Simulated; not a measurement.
# HgSb3: candidate structures

Aim: relax 2 candidate structures of HgSb3 by the same steps and rank them by energy.

Program: an electronic-structure code. Level of theory: DFT PBE, scalar-relativistic, plane waves, PAW. These are calculated values, not measurements.

**1. The structure to begin with**

Symmetry: I4/mmm, No. 139, tetragonal system. The conventional cell has a = 4.606 Å, b = 4.606 Å, c = 10.288 Å, α = 90.00°, β = 90.00°, γ = 90.00°. Hg (site symmetry 4/mmm) has 12 Sb at 3.26 to 3.45 Å as nearest neighbours. Around Sb (site symmetry 4/mmm) lie 4 Hg at 3.26 Å and 8 Sb at 3.45 Å. Sb (site symmetry -4m2) is surrounded by 8 Sb at 3.26 to 3.45 Å and 4 Hg at 3.45 Å.

Coordinates:

```cif
data_structure
_symmetry_space_group_name_H-M 'P 1'
_symmetry_Int_Tables_number 1
_cell_length_a 6.0885
_cell_length_b 6.0885
_cell_length_c 6.0885
_cell_angle_alpha 135.550
_cell_angle_beta 135.550
_cell_angle_gamma 64.676
_cell_volume 109.13
loop_
_atom_site_label
_atom_site_type_symbol
_atom_site_fract_x
_atom_site_fract_y
_atom_site_fract_z
_atom_site_occupancy
Hg1 Hg 0.00000 0.00000 0.00000 1
Sb1 Sb 0.50000 0.50000 0.00000 1
Sb2 Sb 0.25000 0.75000 0.50000 1
Sb3 Sb 0.75000 0.25000 0.50000 1
```

This is candidate A: TiAl3 (D0_22) type (I4/mmm, No. 139).

**2. A first look at the start (candidate A)**

The input, input.yaml:

```yaml
crystal:
  lattice:
    - [-2.3029408575, 2.3029408575, 5.1442315258]
    - [2.3029408575, -2.3029408575, 5.1442315258]
    - [2.3029408575, 2.3029408575, -5.1442315258]
  atoms:
    - { symbol: Hg, position: [0.0, 0.0, 0.0] }
    - { symbol: Sb, position: [0.5, 0.5, 0.0] }
    - { symbol: Sb, position: [0.25, 0.75, 0.5] }
    - { symbol: Sb, position: [0.75, 0.25, 0.5] }
basis:
  ecutwfc: 420
kpoints:
  mp_grid: { grid: [6, 6, 6] }
hamiltonian:
  xc: pbe
scf:
  occupations: { method: gaussian, width: 0.1 }
  lower_state_search: "off"
output:
  forces: true
  stress: true
  eigenvalues: true
```

The run is started by

```console
$ dft run input.yaml --threads 1 --pin off --max-ram 2560MiB --backend cpu --events-out ev --progress --plain --runs-dir out
```

The log of the run, shortened:

```text
Warning: RAYON_NUM_THREADS=1 ignored (pool sized by the plan → 1); use --threads N
[...]
Pseudopotentials: kind: paw
Pseudopotential: Hg, paw, valence charge 20, recommended cutoff 420 eV (normal), Hg.paw
Pseudopotential: Sb, paw, valence charge 15, recommended cutoff 420 eV (normal), Sb.paw
Functional definition: PBE
[...]
Crystal: 4 atoms, lattice volume = 109.130 Å³
Basis set: ecut = 420 eV, 2145 PW (Γ), exchange–correlation on 90×90×90 points (8 copies of the dense FFT grid, shifted against one another)
Bands: 39, of which v1, the nominal top of the filled ones, is band 33 counted from 1 (32 counted from 0)
Symmetry: 16 space group operations
Space group: I4/mmm (ITA 139), of the structure as read, at distance tolerance 4.8e-5 Å
[...]
SCF converged after 6 iterations
Free energy (F): -33265.906308 eV
[...]
E sigma→0 (E₀):  -33265.900006 eV
Entropy (-TS):   -0.012603 eV (-3.151 meV/atom)
Fermi energy:    11.729683 eV
[...]
--- Forces (eV/Å), atoms counted from 1 ---
  atom   1  Hg     0.00000000     0.00000000     0.00000000
  atom   2  Sb     0.00000000     0.00000000    -0.00000000
  atom   3  Sb     0.00000000    -0.00000000     0.00000000
  atom   4  Sb     0.00000000    -0.00000000     0.00000000
[...]
--- Stress (GPa, compression-positive) ---
        0.098399       0.000000       0.000000
        0.000000       0.098399      -0.000000
       -0.000000       0.000000       0.083694
  P = ⅓ Tr σ = 0.0935 GPa (0.935 kbar)
--- Band table (eV; the first three rows and the last of 30) ---
[...]
```

Run time: 6.5 s. Hardware: 1 thread of Arm Neoverse V1, shared host; peak memory 0.44 GiB.

The probe gives pressure 0.1 GPa, largest force 0.00 eV/Å, gap on this mesh none (metal). By this gap the next run takes a mesh of 14×14×14.

**3. Full relaxation (candidate A)**

Edit input.yaml of step 2 so:

```diff
@@ -13,3 +13,3 @@
 kpoints:
-  mp_grid: { grid: [6, 6, 6] }
+  mp_grid: { grid: [14, 14, 14] }
 hamiltonian:
@@ -18,3 +18,2 @@
   occupations: { method: gaussian, width: 0.1 }
-  lower_state_search: "off"
 output:
@@ -23 +22,6 @@
   eigenvalues: true
+relax:
+  adjacent_minimum: "off"
+  f_tol: 0.01
+  max_steps: 80
+  cell: { stress_tol: 0.05 }
```

The run is started by

```console
$ dft run input.yaml --threads 1 --pin off --max-ram 2560MiB --backend cpu --events-out ev --progress --plain --runs-dir out
```

The log of the run:

```text
Warning: RAYON_NUM_THREADS=1 ignored (pool sized by the plan → 1); use --threads N
Engine: dft, aarch64-unknown-linux-gnu
Pseudopotentials: kind: paw
Pseudopotential: Hg, paw, valence charge 20, recommended cutoff 420 eV (normal), Hg.paw
Pseudopotential: Sb, paw, valence charge 15, recommended cutoff 420 eV (normal), Sb.paw
Functional definition: PBE
  parameter kappa = 0.804
  parameter beta = 0.06672455060314922
  exchange = pbe_x(kappa = kappa, mu = beta*pi^2/3)
  correlation = pbe_c(beta = beta)
Crystal: 4 atoms, lattice volume = 109.130 Å³
Basis set: ecut = 420 eV, 2145 PW (Γ), exchange–correlation on 90×90×90 points (8 copies of the dense FFT grid, shifted against one another)
Bands: 39, of which v1, the nominal top of the filled ones, is band 33 counted from 1 (32 counted from 0)
Symmetry: 16 space group operations
Space group: I4/mmm (ITA 139), of the structure as read, at distance tolerance 4.8e-5 Å
k-points: 244 of 2744
Non-local potential: Hg, projectors of the file, l = 0: 3, l = 1: 2, l = 2: 2, l = 3: 1
Non-local potential: Sb, projectors of the file, l = 0: 2, l = 1: 2, l = 2: 2, l = 3: 2
PAW form: soft (Blöchl's): semilocal exchange-correlation on the pseudo side does not see the compensation charge
PAW one-centre angular grid: Hg, 590 points (default); XC on 64 Gauss nodes
PAW one-centre angular grid: Sb, 590 points (default); XC on 64 Gauss nodes
Initial density: superposition of atomic densities (neutral atoms: chi_scale 0, normalization atom), corrected by the library's trained network
Initial wavefunctions: pseudopotential atomic-orbital guess
Functional: x = pbe(κ = 0.804, μ = 0.2195149727645171), c = pbe(β = 0.06672455060314922)
SCF iter   1: F=—  HF=-33265.907341 eV  |F-HF|=—  |Δ(HF+E_count)|=         —  Δρ=1.14e-3  dr2=1.67e-3  ethr=1.77e-3  ⟨swp⟩=8.0  Hψ=39191  notcnv=0  defer=2
preconditioner: auto → Kerker (q_TF=auto, 2.503 Å⁻¹)  [metal: Δε(μ)=0.003 eV  Ē_g=8.330 eV  σ=0.100 eV  W_gap=0.02  n_scr=32 (ndim 8)  ℏωp=18.5 eV  f_vac=0.000  D(μ)=1.54/eV (n_scr^D=10)]
SCF iter   2: F=—  HF=-33265.907566 eV  |F-HF|=—  |Δ(HF+E_count)|=   2.26e-4  Δρ=6.67e-4  dr2=5.55e-4  ethr=2.56e-6  ⟨swp⟩=3.5  Hψ=20744  notcnv=0  defer=2
SCF iter   3: F=—  HF=-33265.907607 eV  |F-HF|=—  |Δ(HF+E_count)|=   4.10e-5  Δρ=2.00e-4  dr2=8.15e-5  ethr=8.54e-7  ⟨swp⟩=2.0  Hψ=10626  notcnv=0  defer=2
SCF iter   4: F=—  HF=-33265.907640 eV  |F-HF|=—  |Δ(HF+E_count)|=   3.31e-5  Δρ=7.06e-5  dr2=6.84e-6  ethr=1.25e-7  ⟨swp⟩=2.0  Hψ=12268  notcnv=0  defer=2
SCF iter   5: F=—  HF=-33265.907641 eV  |F-HF|=—  |Δ(HF+E_count)|=   2.56e-7  Δρ=2.81e-5  dr2=1.36e-6  ethr=1.05e-8  ⟨swp⟩=2.2  Hψ=16467  notcnv=0  defer=2
SCF iter   6: F=-33265.907641 eV  HF=-33265.907641 eV  |F-HF|=7.34e-9  |Δ(HF+E_count)|=   3.43e-8  Δρ=7.06e-6  dr2=7.17e-8  ethr=1.54e-10  ⟨swp⟩=8.0  Hψ=46741  notcnv=0
SCF 1 converged in 6 iterations: F = -33265.907641 eV  dr2 = 7.17e-8
relax step   1: F+E_penalty+E_count = -33265.90764067 eV  Δ(F+E_penalty+E_count) = +0.000e0 eV  max|allowed force component| = 1.041e-17 eV/Å  Δτ_max = 0.0000 Å  P = +0.110 GPa  Ω = 109.130 Å³  (6 SCF iters, dr2 threshold 1.00e-7 eV, accepted)
Crystal: 4 atoms, lattice volume = 109.462 Å³
Basis set: ecut = 420 eV, 2137 PW (Γ), exchange–correlation on 90×90×90 points (8 copies of the dense FFT grid, shifted against one another)
Initial density: handed on by an earlier stage of this run
Initial wavefunctions: those handed on with the density
iter 1 solved again at ethr=1.78e-7 eV; its pass at ethr=3.10e-3 eV (dr2=1.16e-4 eV) is discarded
SCF iter   1: F=—  HF=-33265.908978 eV  |F-HF|=—  |Δ(HF+E_count)|=         —  Δρ=2.07e-4  dr2=5.88e-5  ethr=1.78e-7  ⟨swp⟩=3.0  Hψ=51020  notcnv=0
preconditioner: auto → Kerker (q_TF=auto, 2.501 Å⁻¹)  [metal: Δε(μ)=0.019 eV  Ē_g=8.325 eV  σ=0.100 eV  W_gap=0.11  n_scr=32 (ndim 8)  ℏωp=18.4 eV  f_vac=0.000  D(μ)=1.57/eV (n_scr^D=10)]
SCF iter   2: F=—  HF=-33265.908972 eV  |F-HF|=—  |Δ(HF+E_count)|=   6.00e-6  Δρ=1.25e-4  dr2=2.16e-5  ethr=9.05e-8  ⟨swp⟩=1.0  Hψ=9516  notcnv=0
SCF iter   3: F=—  HF=-33265.908971 eV  |F-HF|=—  |Δ(HF+E_count)|=   1.73e-6  Δρ=2.63e-5  dr2=7.78e-7  ethr=3.32e-8  ⟨swp⟩=2.0  Hψ=12056  notcnv=0
SCF iter   4: F=-33265.908971 eV  HF=-33265.908971 eV  |F-HF|=1.42e-8  |Δ(HF+E_count)|=   6.13e-8  Δρ=5.98e-6  dr2=4.57e-8  ethr=2.69e-10  ⟨swp⟩=6.6  Hψ=38488  notcnv=0
SCF 2 converged in 4 iterations: F = -33265.908971 eV  dr2 = 4.57e-8
relax step   2: F+E_penalty+E_count = -33265.90897062 eV  Δ(F+E_penalty+E_count) = -1.330e-3 eV  max|allowed force component| = 3.469e-18 eV/Å  Δτ_max = 0.0000 Å  P = -0.056 GPa  Ω = 109.462 Å³  energy of the carried Pulay correction = -8.034e-5 eV  (4 SCF iters, dr2 threshold 1.75e-7 eV, accepted)
Crystal: 4 atoms, lattice volume = 108.932 Å³
Basis set: ecut = 420 eV, 2105 PW (Γ), exchange–correlation on 90×90×90 points (8 copies of the dense FFT grid, shifted against one another)
iter 1 solved again at ethr=1.49e-6 eV; its pass at ethr=3.10e-3 eV (dr2=9.69e-4 eV) is discarded
SCF iter   1: F=—  HF=-33265.915308 eV  |F-HF|=—  |Δ(HF+E_count)|=         —  Δρ=1.02e-3  dr2=1.16e-3  ethr=1.49e-6  ⟨swp⟩=3.1  Hψ=57383  notcnv=0
preconditioner: auto → Kerker (q_TF=auto, 2.503 Å⁻¹)  [metal: Δε(μ)=0.018 eV  Ē_g=8.335 eV  σ=0.100 eV  W_gap=0.10  n_scr=30 (ndim 8)  ℏωp=18.5 eV  f_vac=0.000  D(μ)=1.84/eV (n_scr^D=10)]
SCF iter   2: F=—  HF=-33265.915291 eV  |F-HF|=—  |Δ(HF+E_count)|=   1.69e-5  Δρ=6.63e-4  dr2=4.83e-4  ethr=1.49e-6  ⟨swp⟩=1.0  Hψ=9516  notcnv=0
SCF iter   3: F=—  HF=-33265.915304 eV  |F-HF|=—  |Δ(HF+E_count)|=   1.33e-5  Δρ=8.24e-5  dr2=8.43e-6  ethr=7.44e-7  ⟨swp⟩=2.0  Hψ=12632  notcnv=0
SCF iter   4: F=—  HF=-33265.915355 eV  |F-HF|=—  |Δ(HF+E_count)|=   5.05e-5  Δρ=2.63e-5  dr2=1.15e-6  ethr=1.30e-8  ⟨swp⟩=2.5  Hψ=15719  notcnv=0
SCF iter   5: F=-33265.915355 eV  HF=-33265.915355 eV  |F-HF|=5.45e-8  |Δ(HF+E_count)|=   9.99e-8  Δρ=6.71e-6  dr2=1.26e-7  ethr=3.76e-10  ⟨swp⟩=7.0  Hψ=38978  notcnv=0
SCF 3 converged in 5 iterations: F = -33265.915355 eV  dr2 = 1.26e-7
relax step   3: F+E_penalty+E_count = -33265.91535474 eV  Δ(F+E_penalty+E_count) = -6.384e-3 eV  max|allowed force component| = 1.041e-17 eV/Å  Δτ_max = 0.0000 Å  P = +0.223 GPa  Ω = 108.932 Å³  energy of the carried Pulay correction = +4.331e-5 eV  (5 SCF iters, dr2 threshold 2.44e-7 eV, accepted)
[... from here on, the SCF cycles and remarks between the steps are left out ...]
relax step   4: F+E_penalty+E_count = -33265.92724361 eV  Δ(F+E_penalty+E_count) = -1.189e-2 eV  max|allowed force component| = 1.301e-18 eV/Å  Δτ_max = 0.0000 Å  P = +0.257 GPa  Ω = 109.078 Å³  energy of the carried Pulay correction = +1.705e-6 eV  (5 SCF iters, dr2 threshold 2.67e-7 eV, accepted)
relax step   5: F+E_penalty+E_count = -33265.94079007 eV  Δ(F+E_penalty+E_count) = -1.355e-2 eV  max|allowed force component| = 1.735e-18 eV/Å  Δτ_max = 0.0000 Å  P = +0.364 GPa  Ω = 108.818 Å³  energy of the carried Pulay correction = +5.812e-5 eV  (5 SCF iters, dr2 threshold 3.34e-7 eV, accepted)
relax step   6: F+E_penalty+E_count = -33265.98582492 eV  Δ(F+E_penalty+E_count) = -4.503e-2 eV  max|allowed force component| = 1.735e-18 eV/Å  Δτ_max = 0.0000 Å  P = +0.110 GPa  Ω = 108.471 Å³  energy of the carried Pulay correction = +1.358e-4 eV  (5 SCF iters, dr2 threshold 4.00e-7 eV, accepted)
relax step   7: F+E_penalty+E_count = -33265.99581525 eV  Δ(F+E_penalty+E_count) = -9.990e-3 eV  max|allowed force component| = 2.602e-18 eV/Å  Δτ_max = 0.0000 Å  P = +0.273 GPa  Ω = 107.059 Å³  energy of the carried Pulay correction = +4.743e-4 eV  (5 SCF iters, dr2 threshold 4.00e-7 eV, accepted)
relax step   8: F+E_penalty+E_count = -33265.99742530 eV  Δ(F+E_penalty+E_count) = -1.610e-3 eV  max|allowed force component| = 4.337e-18 eV/Å  Δτ_max = 0.0000 Å  P = -0.100 GPa  Ω = 107.973 Å³  energy of the carried Pulay correction = +2.517e-4 eV  (4 SCF iters, dr2 threshold 4.00e-7 eV, accepted)
relax step   9: F+E_penalty+E_count = -33265.99776664 eV  Δ(F+E_penalty+E_count) = -3.413e-4 eV  max|allowed force component| = 5.204e-18 eV/Å  Δτ_max = 0.0000 Å  P = -0.008 GPa  Ω = 107.944 Å³  energy of the carried Pulay correction = +2.594e-4 eV  (4 SCF iters, dr2 threshold 5.64e-8 eV, accepted)
relax step  10: F+E_penalty+E_count = -33266.00963269 eV  Δ(F+E_penalty+E_count) = -1.187e-2 eV  max|allowed force component| = 5.204e-18 eV/Å  Δτ_max = 0.0000 Å  P = +0.260 GPa  Ω = 107.944 Å³  stress off target by 4.09e-1 GPa  SCF on the basis re-selected at this cell (its energy is not comparable with the rows above)  (7 SCF iters)
relax step  11: F+E_penalty+E_count = -33266.01357417 eV  Δ(F+E_penalty+E_count) = -3.941e-3 eV  max|allowed force component| = 7.806e-18 eV/Å  Δτ_max = 0.0000 Å  P = +0.106 GPa  Ω = 108.083 Å³  energy of the carried Pulay correction = -3.122e-5 eV  (4 SCF iters, dr2 threshold 4.00e-7 eV, accepted)
relax step  12: F+E_penalty+E_count = -33266.01508250 eV  Δ(F+E_penalty+E_count) = -1.508e-3 eV  max|allowed force component| = 1.735e-18 eV/Å  Δτ_max = 0.0000 Å  P = +0.028 GPa  Ω = 108.039 Å³  energy of the carried Pulay correction = -1.656e-5 eV  (5 SCF iters, dr2 threshold 8.50e-8 eV, accepted)
relax step  13: F+E_penalty+E_count = -33266.01532167 eV  Δ(F+E_penalty+E_count) = -2.392e-4 eV  max|allowed force component| = 4.337e-18 eV/Å  Δτ_max = 0.0000 Å  P = +0.008 GPa  Ω = 108.030 Å³  energy of the carried Pulay correction = -1.332e-5 eV  (7 SCF iters, accepted)
relax step  14: F+E_penalty+E_count = -33266.01639850 eV  Δ(F+E_penalty+E_count) = -1.077e-3 eV  max|allowed force component| = 1.128e-17 eV/Å  Δτ_max = 0.0000 Å  P = -0.007 GPa  Ω = 107.962 Å³  energy of the carried Pulay correction = +6.182e-6 eV  (7 SCF iters, accepted)
relax step  15: F+E_penalty+E_count = -33266.01666133 eV  Δ(F+E_penalty+E_count) = -2.628e-4 eV  max|allowed force component| = 4.770e-18 eV/Å  Δτ_max = 0.0000 Å  P = +0.077 GPa  Ω = 107.767 Å³  energy of the carried Pulay correction = +5.659e-5 eV  (5 SCF iters, dr2 threshold 1.11e-8 eV, accepted)
relax step  16: F+E_penalty+E_count = -33266.01666526 eV  Δ(F+E_penalty+E_count) = -3.924e-6 eV  max|allowed force component| = 4.337e-18 eV/Å  Δτ_max = 0.0000 Å  P = +0.003 GPa  Ω = 107.923 Å³  energy of the carried Pulay correction = +1.765e-5 eV  (4 SCF iters, dr2 threshold 1.74e-8 eV, accepted)
Basis set: ecut = 420 eV, 2085 PW (Γ), exchange–correlation on 72×72×72 points (8 copies of the dense FFT grid, shifted against one another)
iter 1 solved again at ethr=6.42e-8 eV; its pass at ethr=3.10e-3 eV (dr2=4.17e-5 eV) is discarded
SCF iter   1: F=—  HF=-33266.016419 eV  |F-HF|=—  |Δ(HF+E_count)|=         —  Δρ=1.68e-4  dr2=1.60e-6  ethr=6.42e-8  ⟨swp⟩=4.0  Hψ=64295  notcnv=0
preconditioner: auto → Kerker (q_TF=auto, 2.507 Å⁻¹)  [metal: Δε(μ)=0.005 eV  Ē_g=8.467 eV  σ=0.100 eV  W_gap=0.03  n_scr=26 (ndim 8)  ℏωp=18.6 eV  f_vac=0.000  D(μ)=2.79/eV (n_scr^D=14)]
SCF iter   2: F=—  HF=-33266.016526 eV  |F-HF|=—  |Δ(HF+E_count)|=   1.07e-4  Δρ=8.63e-5  dr2=4.41e-7  ethr=2.47e-9  ⟨swp⟩=2.5  Hψ=14567  notcnv=0
SCF iter   3: F=—  HF=-33266.016564 eV  |F-HF|=—  |Δ(HF+E_count)|=   3.82e-5  Δρ=3.29e-6  dr2=3.82e-9  ethr=6.78e-10  ⟨swp⟩=2.0  Hψ=16444  notcnv=0
SCF iter   4: F=—  HF=-33266.016564 eV  |F-HF|=—  |Δ(HF+E_count)|=  8.44e-10  Δρ=1.36e-6  dr2=6.50e-10  ethr=5.87e-12  ⟨swp⟩=2.0  Hψ=16666  notcnv=0
SCF iter   5: F=—  HF=-33266.016564 eV  |F-HF|=—  |Δ(HF+E_count)|=   4.40e-9  Δρ=2.49e-7  dr2=4.73e-11  ethr=1.00e-12  ⟨swp⟩=2.0  Hψ=16486  notcnv=0
SCF iter   6: F=-33266.016564 eV  HF=-33266.016564 eV  |F-HF|=0.00e0  |Δ(HF+E_count)|=  7.28e-12  Δρ=7.31e-8  dr2=5.85e-12  ethr=1.00e-12  ⟨swp⟩=4.4  Hψ=30831  notcnv=0
SCF 17 converged in 6 iterations: F = -33266.016564 eV  dr2 = 5.85e-12
relax step  17: F+E_penalty+E_count = -33266.01656429 eV  Δ(F+E_penalty+E_count) = +1.010e-4 eV  max|allowed force component| = 5.204e-18 eV/Å  Δτ_max = 0.0000 Å  P = -0.004 GPa  Ω = 107.923 Å³  stress off target by 4.09e-3 GPa  SCF on the basis re-selected at this cell (its energy is not comparable with the rows above)  (6 SCF iters)
basis re-selected at this cell: Δ(F+E_penalty+E_count) = +1.010e-4 eV, ΔP = -0.007 GPa vs the last step (what re-selecting the basis moved, of the pressure what is left beyond the Pulay correction that the steps carried, after the strain that the cell walked since its last selection, with what the two solves' SCF thresholds leave and, on support functions, any second-order correction that the steps lacked; it is no measure of the basis error at this ecutwfc). The dense FFT grid was sized anew with the basis: this SCF ran on 36×36×36 points, the steps before it on 40×40×40, so part of this shift can come from that change (see relax.cell in the input reference). This SCF's stress stands 4.09e-3 GPa from its target on what of the cell is left free (relax.cell.stress_tol is 5.00e-2 GPa) and its largest allowed force component is 5.20e-18 eV/Å (relax.f_tol is 1.00e-2 eV/Å): within both
SCF converged after 6 iterations
Free energy (F): -33266.016564 eV
Harris-Foulkes:  -33266.016564 eV  (|F-HF|=0.00e0)
Internal energy: -33266.002622 eV  (E = F + TS)
E sigma→0 (E₀):  -33266.009593 eV
Entropy (-TS):   -0.013942 eV (-3.485 meV/atom)
Fermi energy:    11.796681 eV
--- Per-component energies (eV) ---
  E_band       = -870.419834
  E_kinetic    = 1222.816393
  E_local      = -7125.520960  (includes V_loc(G=0)·N_el)
  E_nonlocal   = 1156.198481
  E_hartree    = 3173.713243
  E_xc         = -635.697406
  E_vxc        = -550.848203  (∫ρ·V_xc dr)
  E_paw        = -23667.836139  (= ΣΔE_a)
  E_vpaw       = -1920.492827  (= ΣTr[D̂ρ^β])
  E_aug_tail   = 0.000925  (compensation charges beyond the density's cutoff)
  E_ewald      = -7389.677159
  E_smearing   = -0.013942  (= −TS)
  E_closure    = -0.000000  (closes the sum)
  Σ components = -33266.016564   (vs F -33266.016564, Δ=0.00e0)
--- Forces (eV/Å), atoms counted from 1 ---
  atom   1  Hg     0.00000000    -0.00000000    -0.00000000
  atom   2  Sb    -0.00000000    -0.00000000     0.00000000
  atom   3  Sb    -0.00000000    -0.00000000    -0.00000000
  atom   4  Sb    -0.00000000    -0.00000000     0.00000000
  max |Σ_I F_I| component: 2.08e-17 eV/Å
--- Stress (GPa, compression-positive) ---
       -0.004090       0.000000       0.000000
        0.000000      -0.004090      -0.000000
        0.000000      -0.000000      -0.003970
  P = ⅓ Tr σ = -0.0041 GPa (-0.041 kbar)
--- Band table (eV; the first three rows and the last of 244) ---
  k-point 0: bands = ["-103.0062", "-51.4501", "-51.4501", "-51.4501", "-17.4633", "-17.4633", "-17.4633", "-17.4567", "-17.4567", "-17.3947", "-17.3947", "-17.3947", "-17.3905", "-17.3905", "-17.3713", "-17.3713", "-17.3663", "-17.3663", "-17.3663", "-0.3480", "4.0936", "4.8005", "4.8005", "4.8005", "5.0759", "5.0759", "5.2336", "9.5631", "9.5631", "9.5632", "10.0238", "10.0240", "10.0240", "10.2582", "11.8969", "11.8969", "11.8971", "16.1184", "16.1186"]
  k-point 1: bands = ["-103.0062", "-51.4501", "-51.4501", "-51.4501", "-17.4639", "-17.4639", "-17.4627", "-17.4562", "-17.4562", "-17.3951", "-17.3938", "-17.3938", "-17.3910", "-17.3897", "-17.3726", "-17.3714", "-17.3665", "-17.3664", "-17.3664", "-0.2971", "3.9372", "4.8055", "4.8055", "4.9337", "5.0353", "5.0773", "5.1544", "9.2010", "9.2011", "9.6326", "9.9487", "10.1471", "10.2902", "10.2904", "12.1386", "12.1388", "12.1582", "16.1540", "16.4528"]
  k-point 2: bands = ["-103.0062", "-51.4501", "-51.4501", "-51.4501", "-17.4656", "-17.4656", "-17.4611", "-17.4551", "-17.4548", "-17.3954", "-17.3923", "-17.3917", "-17.3917", "-17.3880", "-17.3758", "-17.3714", "-17.3677", "-17.3667", "-17.3667", "-0.1449", "3.6424", "4.7259", "4.8216", "4.8216", "5.0814", "5.1510", "5.1630", "8.6545", "8.6546", "9.0410", "10.1424", "10.5084", "10.6500", "10.6504", "12.6801", "12.7553", "12.7554", "16.2601", "17.2198"]
  k-point 243: bands = ["-103.0062", "-51.4501", "-51.4501", "-51.4501", "-17.4727", "-17.4727", "-17.4511", "-17.4505", "-17.4452", "-17.4013", "-17.3907", "-17.3892", "-17.3892", "-17.3866", "-17.3833", "-17.3822", "-17.3717", "-17.3612", "-17.3612", "1.8574", "2.0435", "2.7423", "5.0023", "5.0023", "5.1051", "5.2658", "5.6864", "6.6282", "6.9973", "6.9973", "12.3710", "13.0856", "13.0856", "13.5609", "13.6641", "14.0620", "14.0620", "17.4287", "17.4840"]
--- Relaxed structure (15 steps of the walk, 15 accepted, 2 SCFs on fresh bases) ---
  F+E_penalty+E_count = -33266.01656429 eV   max|allowed force component| = 5.204e-18 eV/Å   (the final SCF, on the basis selected at the relaxed cell)
  cell:  # Å, volume = 107.9226 Å³
    - [-2.6720822654019933, 2.6720822654019933, 3.7787898506655573]
    - [2.6720822654019933, -2.6720822654019933, 3.7787898506655573]
    - [2.6720822654019933, 2.6720822654019933, -3.7787898506655573]
  atoms:
    - { symbol: Hg, position: [1.738524928731827e-36, 7.886732886763269e-35, 1.0113951792775563e-34] }
    - { symbol: Sb, position: [0.5000000000000001, 0.5000000000000001, -1.8824614793877626e-34] }
    - { symbol: Sb, position: [0.25, 0.7500000000000002, 0.5000000000000001] }
    - { symbol: Sb, position: [0.7500000000000002, 0.25, 0.5000000000000001] }
```

Run time: 15 min. Hardware: 1 thread of Arm Neoverse V1, shared host; peak memory 0.94 GiB.

Relaxation path:

```csv
step,E - E(step 1) (eV/cell),largest force component (eV/Å),pressure (GPa),volume (Å³)
1,0.0000,0.0000,0.11,109.13
2,-0.0013,0.0000,-0.06,109.46
3,-0.0077,0.0000,0.22,108.93
4,-0.0196,0.0000,0.26,109.08
5,-0.0331,0.0000,0.36,108.82
6,-0.0782,0.0000,0.11,108.47
7,-0.0882,0.0000,0.27,107.06
8,-0.0898,0.0000,-0.10,107.97
9,-0.0901,0.0000,-0.01,107.94
10,-0.1020,0.0000,0.26,107.94
11,-0.1059,0.0000,0.11,108.08
12,-0.1074,0.0000,0.03,108.04
13,-0.1077,0.0000,0.01,108.03
14,-0.1088,0.0000,-0.01,107.96
15,-0.1090,0.0000,0.08,107.77
16,-0.1090,0.0000,0.00,107.92
17,-0.1089,0.0000,0.00,107.92
```

Step 1 is the start. Steps 10, 17 each repeat the geometry before them on a plane-wave basis chosen anew, so the energy can jump there without any move.

Lengths and angles in the start's conventional setting:

|  | before | after | change |
| --- | --- | --- | --- |
| a (Å) | 4.606 | 5.344 | +16.0 % |
| b (Å) | 4.606 | 5.344 | +16.0 % |
| c (Å) | 10.288 | 7.558 | -26.5 % |
| volume (Å³/atom) | 27.28 | 26.98 | -1.1 % |
| shortest distance (Å) | 3.257 | 3.273 | +0.5 % |
| space group (0.01 Å) | I4/mmm | Fm-3m | changed |

[end of part 1 of 4]
